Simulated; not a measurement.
Task: the interaction energy of a dimer with the counterpoise correction of CH3BrSi, SMILES C[Si]Br, with the program, Python API. Give the script and its output. Use (for the species named): MP2, def2-SVPD basis, multiplicity 1.

```xyz
6

C    -0.4106    0.3475   -0.2052
Si    0.0845   -0.7501    1.1241
Br    2.0296   -1.5965    0.5728
H     0.3238    1.2254   -0.3606
H    -1.4317    0.8259   -0.0029
H    -0.5535   -0.1162   -1.1744
```

`ch3brsi.py`:
```python
"""Binding of a CH3BrSi dimer at a trial geometry."""

import dft

FIRST = [
    ("C", (-0.4176, 0.3582, -0.1975)),
    ("Si", (0.0775, -0.7394, 1.1318)),
    ("Br", (2.0226, -1.5858, 0.5805)),
    ("H", (0.3168, 1.2361, -0.3529)),
    ("H", (-1.4387, 0.8366, 0.0048)),
    ("H", (-0.5605, -0.1055, -1.1667)),
]
SECOND = [
    ("C", (-2.4394, 0.1744, -4.7227)),
    ("Si", (-1.0867, 1.1586, -4.0758)),
    ("Br", (-1.7961, 3.2285, -3.9498)),
    ("H", (-3.3708, 0.1861, -4.0396)),
    ("H", (-2.1472, -0.9277, -4.8344)),
    ("H", (-2.7789, 0.4321, -5.7192)),
]

def energy(atoms, ghosts=()):
    molecule = dft.Crystal.molecule()
    for symbol, xyz in atoms:
        molecule = molecule.atom(symbol, xyz)
    calc = (
        molecule.calculation()
        .basis(gaussian="def2-SVPD")
        .correlation("mp2")
    )
    deck = calc.input()
    if ghosts:
        deck = deck.set(dft.key.basis.gaussian.ghost_atoms, [{"symbol": s, "position_ang": list(xyz)} for s, xyz in ghosts])
    return dft.Session.from_dict(deck).plan().execute().report["free_energy_ev"]


def main() -> None:
    # monomers in their own basis and in the basis of the dimer
    both = energy(FIRST + SECOND)
    alone = energy(FIRST) + energy(SECOND)
    ghosted = energy(FIRST, SECOND) + energy(SECOND, FIRST)
    print(f"dimer {both:.6f} eV")
    print(f"interaction, uncorrected   {(both - alone):8.3f} eV")
    print(f"interaction, counterpoise  {(both - ghosted):8.3f} eV")
    print(f"basis-set superposition    {(alone - ghosted):8.3f} eV")


if __name__ == "__main__":
    main()
```

```console
$ python ch3brsi.py
dimer -157880.713225 eV
interaction, uncorrected     -0.074 eV
interaction, counterpoise    -0.019 eV
basis-set superposition       0.055 eV
```

Uncorrected it is -0.074 eV, with the counterpoise correction -0.019 eV; the difference, 0.055 eV, is the superposition error.

Notes:
- Total energies depend on the basis set; only differences at equal settings carry meaning.
- The dimer is a generated trial pose of unrelaxed monomers, not a minimum, so the figure is no binding energy, and the basis set is small.
- Finished in 63 s on 1 thread of Arm Neoverse V1 (shared host), peak memory 0.86 GiB.
